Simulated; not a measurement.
# Trajectory cell Al48O72 of corundum Al2O3, uniform strain +0.1 %, part 2 of 3

unnamed code, PAW.

### 3 HSE06 on the final geometry

The input, in.yaml:

```yaml
crystal:
  lattice:
    - [9.557410, 0.000000, 0.000000]
    - [-4.778705, 8.276960, 0.000000]
    - [0.000000, 0.000000, 13.026590]
  atoms:
    - { symbol: Al, position: [0.329751, 0.169961, 0.191732] }
    - { symbol: Al, position: [0.327771, 0.672920, 0.178929] }
    - { symbol: Al, position: [0.824753, 0.165625, 0.185385] }
    - { symbol: Al, position: [0.831060, 0.659643, 0.185404] }
    - { symbol: Al, position: [0.165784, 0.339057, 0.018562] }
    - { symbol: Al, position: [0.161587, 0.835420, 0.016757] }
    - { symbol: Al, position: [0.669153, 0.334624, 0.020067] }
    - { symbol: Al, position: [0.670017, 0.848283, 0.018923] }
    - { symbol: Al, position: [0.149268, 0.332559, 0.313984] }
    - { symbol: Al, position: [0.167526, 0.840790, 0.319503] }
    - { symbol: Al, position: [0.654008, 0.334296, 0.316905] }
    - { symbol: Al, position: [0.660451, 0.837261, 0.307554] }
    - { symbol: Al, position: [0.157324, 0.338164, 0.522721] }
    - { symbol: Al, position: [0.165958, 0.829396, 0.517159] }
    - { symbol: Al, position: [0.654905, 0.324474, 0.522052] }
    - { symbol: Al, position: [0.652566, 0.827574, 0.514529] }
    - { symbol: Al, position: [0.999214, 0.005910, 0.347659] }
    - { symbol: Al, position: [0.990540, 0.498673, 0.350773] }
    - { symbol: Al, position: [0.494302, 0.005301, 0.357788] }
    - { symbol: Al, position: [0.492421, 0.506354, 0.352918] }
    - { symbol: Al, position: [0.000922, 0.000641, 0.147549] }
    - { symbol: Al, position: [0.996061, 0.499996, 0.144620] }
    - { symbol: Al, position: [0.496389, 0.004511, 0.147162] }
    - { symbol: Al, position: [0.501115, 0.507044, 0.145878] }
    - { symbol: Al, position: [0.994030, 0.002153, 0.644057] }
    - { symbol: Al, position: [0.992883, 0.498663, 0.644056] }
    - { symbol: Al, position: [0.497187, 0.998200, 0.654970] }
    - { symbol: Al, position: [0.498625, 0.505281, 0.642735] }
    - { symbol: Al, position: [0.004000, 0.006263, 0.842647] }
    - { symbol: Al, position: [0.001068, 0.507957, 0.847347] }
    - { symbol: Al, position: [0.496427, 0.008921, 0.851191] }
    - { symbol: Al, position: [0.501358, 0.506387, 0.847787] }
    - { symbol: Al, position: [0.322847, 0.168305, 0.679423] }
    - { symbol: Al, position: [0.325860, 0.660193, 0.688394] }
    - { symbol: Al, position: [0.825799, 0.158461, 0.684367] }
    - { symbol: Al, position: [0.829703, 0.659195, 0.678784] }
    - { symbol: Al, position: [0.327088, 0.173180, 0.479674] }
    - { symbol: Al, position: [0.329422, 0.673953, 0.483728] }
    - { symbol: Al, position: [0.829239, 0.162402, 0.480402] }
    - { symbol: Al, position: [0.840592, 0.672306, 0.477482] }
    - { symbol: Al, position: [0.327608, 0.174703, 0.989039] }
    - { symbol: Al, position: [0.332338, 0.678331, 0.974833] }
    - { symbol: Al, position: [0.837575, 0.172113, 0.971905] }
    - { symbol: Al, position: [0.824538, 0.666306, 0.983568] }
    - { symbol: Al, position: [0.170226, 0.337528, 0.817860] }
    - { symbol: Al, position: [0.160970, 0.840153, 0.811699] }
    - { symbol: Al, position: [0.660385, 0.338103, 0.810729] }
    - { symbol: Al, position: [0.663199, 0.831358, 0.812434] }
    - { symbol: O, position: [0.152263, 0.003585, 0.244573] }
    - { symbol: O, position: [0.148288, 0.503279, 0.257087] }
    - { symbol: O, position: [0.648140, 0.993711, 0.243215] }
    - { symbol: O, position: [0.642110, 0.505068, 0.253299] }
    - { symbol: O, position: [0.335513, 0.031434, 0.087686] }
    - { symbol: O, position: [0.330832, 0.523853, 0.082116] }
    - { symbol: O, position: [0.830623, 0.020175, 0.081223] }
    - { symbol: O, position: [0.822993, 0.513385, 0.088199] }
    - { symbol: O, position: [0.991426, 0.151071, 0.250028] }
    - { symbol: O, position: [0.007330, 0.660768, 0.249181] }
    - { symbol: O, position: [0.498422, 0.159688, 0.249534] }
    - { symbol: O, position: [0.491508, 0.662188, 0.249317] }
    - { symbol: O, position: [0.341386, 0.353363, 0.250495] }
    - { symbol: O, position: [0.335693, 0.854722, 0.252909] }
    - { symbol: O, position: [0.851435, 0.362310, 0.251959] }
    - { symbol: O, position: [0.851535, 0.855419, 0.249043] }
    - { symbol: O, position: [0.172939, 0.171657, 0.077718] }
    - { symbol: O, position: [0.176327, 0.666237, 0.073859] }
    - { symbol: O, position: [0.683928, 0.166491, 0.080347] }
    - { symbol: O, position: [0.678387, 0.673060, 0.083787] }
    - { symbol: O, position: [0.170587, 0.011691, 0.580570] }
    - { symbol: O, position: [0.168021, 0.506106, 0.589899] }
    - { symbol: O, position: [0.669722, 0.005437, 0.585997] }
    - { symbol: O, position: [0.679623, 0.515651, 0.580094] }
    - { symbol: O, position: [0.161548, 0.183808, 0.412458] }
    - { symbol: O, position: [0.160594, 0.677910, 0.415091] }
    - { symbol: O, position: [0.667858, 0.184968, 0.410651] }
    - { symbol: O, position: [0.659264, 0.688736, 0.411711] }
    - { symbol: O, position: [0.001674, 0.336853, 0.416685] }
    - { symbol: O, position: [0.024110, 0.849566, 0.414154] }
    - { symbol: O, position: [0.504226, 0.333855, 0.418994] }
    - { symbol: O, position: [0.505551, 0.843600, 0.420625] }
    - { symbol: O, position: [0.016817, 0.192384, 0.913860] }
    - { symbol: O, position: [0.025555, 0.688333, 0.915107] }
    - { symbol: O, position: [0.506476, 0.187766, 0.914445] }
    - { symbol: O, position: [0.506671, 0.682091, 0.915282] }
    - { symbol: O, position: [0.002218, 0.356365, 0.748360] }
    - { symbol: O, position: [0.999068, 0.848476, 0.745836] }
    - { symbol: O, position: [0.496958, 0.348335, 0.742928] }
    - { symbol: O, position: [0.495335, 0.840695, 0.749041] }
    - { symbol: O, position: [0.489572, 0.326455, 0.090336] }
    - { symbol: O, position: [0.483166, 0.820910, 0.076926] }
    - { symbol: O, position: [0.985838, 0.329072, 0.086329] }
    - { symbol: O, position: [0.976734, 0.816823, 0.082504] }
    - { symbol: O, position: [0.477719, 0.161943, 0.584940] }
    - { symbol: O, position: [0.473984, 0.670937, 0.589196] }
    - { symbol: O, position: [0.975850, 0.165714, 0.585339] }
    - { symbol: O, position: [0.986446, 0.662045, 0.579989] }
    - { symbol: O, position: [0.311599, 0.314758, 0.580340] }
    - { symbol: O, position: [0.323926, 0.818150, 0.586273] }
    - { symbol: O, position: [0.821692, 0.318717, 0.584473] }
    - { symbol: O, position: [0.837369, 0.819302, 0.575136] }
    - { symbol: O, position: [0.318525, 0.492702, 0.423247] }
    - { symbol: O, position: [0.321512, 0.991851, 0.425263] }
    - { symbol: O, position: [0.806870, 0.484207, 0.410937] }
    - { symbol: O, position: [0.808595, 0.990848, 0.411239] }
    - { symbol: O, position: [0.322379, 0.342279, 0.916250] }
    - { symbol: O, position: [0.322635, 0.841287, 0.915786] }
    - { symbol: O, position: [0.826071, 0.354343, 0.918491] }
    - { symbol: O, position: [0.820588, 0.839702, 0.917416] }
    - { symbol: O, position: [0.345022, 0.001468, 0.748876] }
    - { symbol: O, position: [0.344732, 0.492440, 0.748268] }
    - { symbol: O, position: [0.842081, 0.996755, 0.749548] }
    - { symbol: O, position: [0.839635, 0.499089, 0.750977] }
    - { symbol: O, position: [0.146027, 0.157501, 0.744848] }
    - { symbol: O, position: [0.153834, 0.662789, 0.752123] }
    - { symbol: O, position: [0.652672, 0.155464, 0.750271] }
    - { symbol: O, position: [0.655985, 0.664276, 0.743346] }
    - { symbol: O, position: [0.168257, 0.492291, 0.911984] }
    - { symbol: O, position: [0.159295, 0.991462, 0.911796] }
    - { symbol: O, position: [0.652688, 0.484987, 0.922098] }
    - { symbol: O, position: [0.675581, 0.994714, 0.910672] }
  symmetry: { detect: false }
kpoints:
  mp_grid: { grid: [1, 1, 1], shift: [0.25, 0.25, 0.25] }
hamiltonian:
  xc: hse06
scf:
  occupations: { method: fermi_dirac, width: 0.01 }
output:
  forces: true
  eigenvalues: true
  populations: true
  eigenstates: { kpoints: [[0.25, 0.25, 0.25]], e_range: [-6.0, 6.0], localisation: true }
```

Command:

```
$ dft run in.yaml --threads 4 --pin off --max-ram 61750MiB --runs-dir r --events-out ev --progress --plain --backend cuda --devices 0, --max-vram 37GiB
```

What it wrote:

```text
Pseudopotentials: kind: paw
Functional definition: HSE06
  parameter a = 0.25
  parameter omega = 0.11/bohr
  exchange = pbe_x - a*pbe_x_sr(omega) + a*exact_x_sr(omega)
  correlation = pbe_c
Crystal: 120 atoms, lattice volume = 1030.485 Å³
Basis set: ecut = 420 eV, 20143 PW (Γ), exchange–correlation on 128×128×180 points (8 copies of the dense FFT grid, shifted against one another)
Bands: 408, of which v1, the nominal top of the filled ones, is band 288 counted from 1 (287 counted from 0)
Symmetry: 1 space group operations
k-points: 1
Non-local potential: Al, projectors of the file, l = 0: 2, l = 1: 2, l = 2: 1
Non-local potential: O, projectors of the file, l = 0: 2, l = 1: 2, l = 2: 1
PAW form: soft (Blöchl's): semilocal exchange-correlation on the pseudo side does not see the compensation charge
PAW frozen core: Al, regenerated for the run's functional, and the local potential with it (the file was generated under x = pbe(κ = 0.804, μ = 0.2195149727645171), c = pbe(β = 0.06672455060314922))
PAW frozen core: O, regenerated for the run's functional, and the local potential with it (the file was generated under x = pbe(κ = 0.804, μ = 0.2195149727645171), c = pbe(β = 0.06672455060314922))
PAW one-centre angular grid: Al, 110 points (default); XC on 64 Gauss nodes
PAW one-centre angular grid: O, 110 points (default); XC on 96 Gauss nodes
Initial density: superposition of atomic densities (neutral atoms: chi_scale 0, normalization atom), corrected by the library's trained network
Initial wavefunctions: pseudopotential atomic-orbital guess
Functional: x = pbe(κ = 0.804, μ = 0.2195149727645171), c = pbe(β = 0.06672455060314922), warm-up for x = pbe(κ = 0.804, μ = 0.2195149727645171) + 0.25 (exact − pbe) at short range (hse, ω = 0.20786987370883472 Å⁻¹), c = pbe(β = 0.06672455060314922); HSE06 as pw.x's `hse` composes it (authors' and Libxc's form: `xc: wpbeh`)
SCF iter   1: F=—  HF=-66830.134650 eV  |F-HF|=—  |Δ(HF+E_count)|=         —  Δρ=1.72e-3  dr2=1.84e-2  ethr=1.77e-3  ⟨swp⟩=13.0  Hψ=2467  notcnv=0
preconditioner: auto → none  [insulator: Δε(μ)=6.884 eV  Ē_g=17.385 eV  σ=0.010 eV  W_gap=1.00  n_scr=286 (ndim 8)  ℏωp=27.8 eV  f_vac=0.000  D(μ)=0.00/eV (n_scr^D=0)]
SCF iter   2: F=-66830.179059 eV  HF=-66830.173207 eV  |F-HF|=5.85e-3  |Δ(HF+E_count)|=   3.86e-2  Δρ=8.69e-4  dr2=3.05e-3  ethr=3.19e-6  ⟨swp⟩=12.0  Hψ=1769  notcnv=0  defer=18
SCF 1 stopped early in 2 iterations: F = -66830.179059 eV  dr2 = 3.05e-3
Initial density: handed on by an earlier stage of this run
Initial wavefunctions: those handed on with the density
Functional: x = pbe(κ = 0.804, μ = 0.2195149727645171) + 0.25 (exact − pbe) at short range (hse, ω = 0.20786987370883472 Å⁻¹), c = pbe(β = 0.06672455060314922); HSE06 as pw.x's `hse` composes it (authors' and Libxc's form: `xc: wpbeh`)
Exchange kernel: α = 0.2500, screened, ω = 0.2079 Å⁻¹, Wigner–Seitz truncation, v(0) = 897.3827 eV·Å³, q-mesh 1×1×1, nearest image of the exchange supercell L = 9.56 Å, pair-density grid 45×45×64, without the augmentation charges, whose exchange is taken in its separable form (sized by the pseudopotential files, 60×60×90 at the most)
Frozen-core exchange: fock
SCF iter   1: F=—  HF=-66846.733544 eV  |F-HF|=—  |Δ(HF+E_count)|=         —  Δρ=7.52e-3  dr2=3.04e-1  ethr=5.29e-6  ⟨swp⟩=11.0  Hψ=1997  notcnv=0
preconditioner: auto → none  [insulator: Δε(μ)=8.766 eV  Ē_g=19.931 eV  σ=0.010 eV  W_gap=1.00  n_scr=286 (ndim 8)  ℏωp=27.8 eV  f_vac=0.000  D(μ)=0.00/eV (n_scr^D=0)]
SCF iter   2: F=—  HF=-66846.617494 eV  |F-HF|=—  |Δ(HF+E_count)|=   1.16e-1  Δρ=3.86e-3  dr2=6.64e-2  ethr=5.29e-6  ⟨swp⟩=5.0  Hψ=1355  notcnv=0
SCF iter   3: F=—  HF=-66846.785897 eV  |F-HF|=—  |Δ(HF+E_count)|=   1.68e-1  Δρ=1.47e-3  dr2=2.43e-2  ethr=5.29e-6  ⟨swp⟩=6.0  Hψ=1325  notcnv=0
SCF iter   4: F=—  HF=-66846.779151 eV  |F-HF|=—  |Δ(HF+E_count)|=   6.75e-3  Δρ=5.73e-4  dr2=3.57e-3  ethr=4.10e-6  ⟨swp⟩=5.0  Hψ=1301  notcnv=0
iter 5 solved again at ethr=1.30e-8 eV; its pass at ethr=5.10e-7 eV (dr2=7.51e-5 eV) is discarded
SCF iter   5: F=—  HF=-66846.778141 eV  |F-HF|=—  |Δ(HF+E_count)|=   1.01e-3  Δρ=1.04e-4  dr2=2.18e-4  ethr=1.30e-8  ⟨swp⟩=3.0  Hψ=1716  notcnv=0
SCF iter   6: F=—  HF=-66846.779548 eV  |F-HF|=—  |Δ(HF+E_count)|=   1.41e-3  Δρ=1.15e-4  dr2=1.24e-4  ethr=1.20e-8  ⟨swp⟩=7.0  Hψ=1398  notcnv=0
SCF iter   7: F=-66846.779516 eV  HF=-66846.779518 eV  |F-HF|=1.90e-6  |Δ(HF+E_count)|=   3.02e-5  Δρ=1.77e-5  dr2=6.18e-6  ethr=1.20e-8  ⟨swp⟩=3.0  Hψ=928  notcnv=0
SCF 2 stopped early in 7 iterations: F = -66846.779516 eV  dr2 = 6.18e-6
  Residual-converged pass: ⟨swp⟩=3.0  Hψ=984  notcnv=0  max |occ|·‖R‖ = 4.9e-6 eV (tolerance 6.7e-6 eV)  dr2=6.01e-6  dr2_onsite=2.04e-7  max |Δocc| = 0.0e0
hybrid outer 1: dexx = +1.931e-1 eV, tail = 1.93e-4 eV
SCF iter   1: F=—  HF=-66846.778664 eV  |F-HF|=—  |Δ(HF+E_count)|=         —  Δρ=4.34e-5  dr2=1.18e-5  ethr=1.67e-7  ⟨swp⟩=18.0  Hψ=1349  notcnv=0
preconditioner: auto → none  [insulator: Δε(μ)=8.768 eV  Ē_g=19.922 eV  σ=0.010 eV  W_gap=1.00  n_scr=286 (ndim 8)  ℏωp=27.8 eV  f_vac=0.000  D(μ)=0.00/eV (n_scr^D=0)]
SCF iter   2: F=—  HF=-66846.778662 eV  |F-HF|=—  |Δ(HF+E_count)|=   2.09e-6  Δρ=1.41e-5  dr2=5.73e-7  ethr=1.71e-9  ⟨swp⟩=3.0  Hψ=978  notcnv=0
SCF iter   3: F=—  HF=-66846.778664 eV  |F-HF|=—  |Δ(HF+E_count)|=   1.61e-6  Δρ=5.43e-6  dr2=1.20e-7  ethr=7.43e-11  ⟨swp⟩=8.0  Hψ=1445  notcnv=0  defer=30
SCF iter   4: F=-66846.778664 eV  HF=-66846.778664 eV  |F-HF|=5.52e-9  |Δ(HF+E_count)|=   1.55e-8  Δρ=1.48e-6  dr2=1.19e-8  ethr=1.85e-11  ⟨swp⟩=6.0  Hψ=1040  notcnv=0  defer=20
SCF 3 converged in 4 iterations: F = -66846.778664 eV  dr2 = 1.19e-8
  Residual-converged pass: ⟨swp⟩=2.0  Hψ=696  notcnv=0  max |occ|·‖R‖ = 1.6e-6 eV (tolerance 3.4e-6 eV)  dr2=1.23e-8  dr2_onsite=7.90e-10  max |Δocc| = 0.0e0
[... from here the SCF cycle lines were not kept, up to the last twenty ...]
hybrid outer 2: dexx = +1.486e-6 eV, tail = 5.37e-8 eV, Δε = 6.55e-4 eV (about 1.13e-5 eV left of the loop's levels), ΔF = 2.52e-3 eV/Å (tail 1.88e-4)
NSCF: frozen V_eff on 1 k-points
hybrid SCF converged: 2 outer / 11 inner (+2 warm-up), last move |dexx| = 1.49e-6 eV, tail = 5.37e-8 eV
Stability not checked: this state was not tested for a lower state beside it, because the functional holds exact exchange (a hybrid, or Hartree-Fock), whose exchange loop this test does not read (fock_operator; see scf.lower_state_search)
Free energy (F): -66846.778664 eV
Harris-Foulkes:  -66846.778664 eV  (|F-HF|=5.52e-9)
Internal energy: -66846.778664 eV  (E = F + TS)
E sigma→0 (E₀):  -66846.778664 eV
Fermi energy:    10.799087 eV
--- Per-component energies (eV) ---
  E_band       = -289.112655
  E_kinetic    = 14270.392265
  E_local      = -23972.617049  (includes V_loc(G=0)·N_el)
  E_nonlocal   = 3795.446392
  E_hartree    = 8932.564486
  E_xc         = -5931.951958
  E_vxc        = -6685.051149  (∫ρ·V_xc dr)
  E_exx        = -1634.284242  (= α·E_x^exact, valence–valence)
  E_paw        = -33676.074704  (= ΣΔE_a)
  E_vpaw       = -2294.027297  (= ΣTr[D̂ρ^β])
  E_aug_tail   = 0.180520  (compensation charges beyond the density's cutoff)
  E_ewald      = -28626.362149
  E_core_change = -4.072218  (= ΣΔE_core)
  E_smearing   = -0.000000  (= −TS)
  E_closure    = -0.000007  (closes the sum)
  Σ components = -66846.778664   (vs F -66846.778664, Δ=0.00e0)
--- Forces (eV/Å), atoms counted from 1 ---
  atom   1  Al     0.22195128     1.33295562    -0.70994046
  atom   2  Al     0.06835152    -0.64697047     0.91817389
[... 26 atoms left out ...]
  atom  29  Al    -1.20350582    -0.58714739     1.35290957
[... 23 atoms left out ...]
  atom  53  O     -0.09532479    -1.86464072    -1.17044333
[... 8 atoms left out ...]
  atom  62  O      1.94526382     0.01395352    -1.22273820
  atom  63  O     -0.95786969    -2.20368319    -1.04774679
[... 18 atoms left out ...]
  atom  82  O     -2.12668395    -0.39453057     0.43078548
[... 7 atoms left out ...]
  atom  90  O     -0.95762995     1.28163751     1.10753366
[... 3 atoms left out ...]
  atom  94  O      1.38068258    -0.43799601    -1.38393620
[... 2 atoms left out ...]
  atom  97  O      2.41476738     0.62509125     0.85800901
[... 23 atoms left out ...]
  max |Σ_I F_I| component: 4.98e-5 eV/Å
--- Band table (eV) ---
  k-point 0: bands = [... 276 lower levels ..., "6.0546", "6.0781", "6.1099", "6.1257", "6.1664", "6.1864", "6.2171", "6.2373", "6.2919", "6.3210", "6.3687", "6.4154", "15.1827", "15.8392", "15.9918", "16.1183", "16.5058", "16.6479", "16.8546", "17.1758", "17.2593", "17.3572", "17.4056", "17.4871", ... 108 higher levels ...]
--- Löwdin populations: 120 sites ---
  site symbol       q [e]
     0     Al      1.6521
     1     Al      1.6701
[... 118 atoms left out ...]
  spilling = 0.008306 (of n_electrons = 576.000000)
```

Wall time 64 s (1 × data-centre GPU with 4 threads, shared host); peak host memory 3.3 GiB.

Spacing of the frontier levels at the single k point (¼, ¼, ¼): 8.77 eV (6.415 to 15.183 eV).

The states next to the gap (eigenstates.tsv), from the top filled level:

```tsv
level (eV)	spin	filling	atoms sharing it	main element	its share	largest atom
-0.23	both	2.00	45.1	O	0.94	–
-0.20	both	2.00	44.5	O	0.94	–
-0.18	both	2.00	33.8	O	0.93	–
-0.12	both	2.00	44.3	O	0.94	–
-0.09	both	2.00	34.5	O	0.94	–
-0.05	both	2.00	36.7	O	0.94	–
0.00	both	2.00	37.8	O	0.94	–
8.77	both	0.00	110.8	O	0.64	–
```

(Part 2 of 3 ends here.)
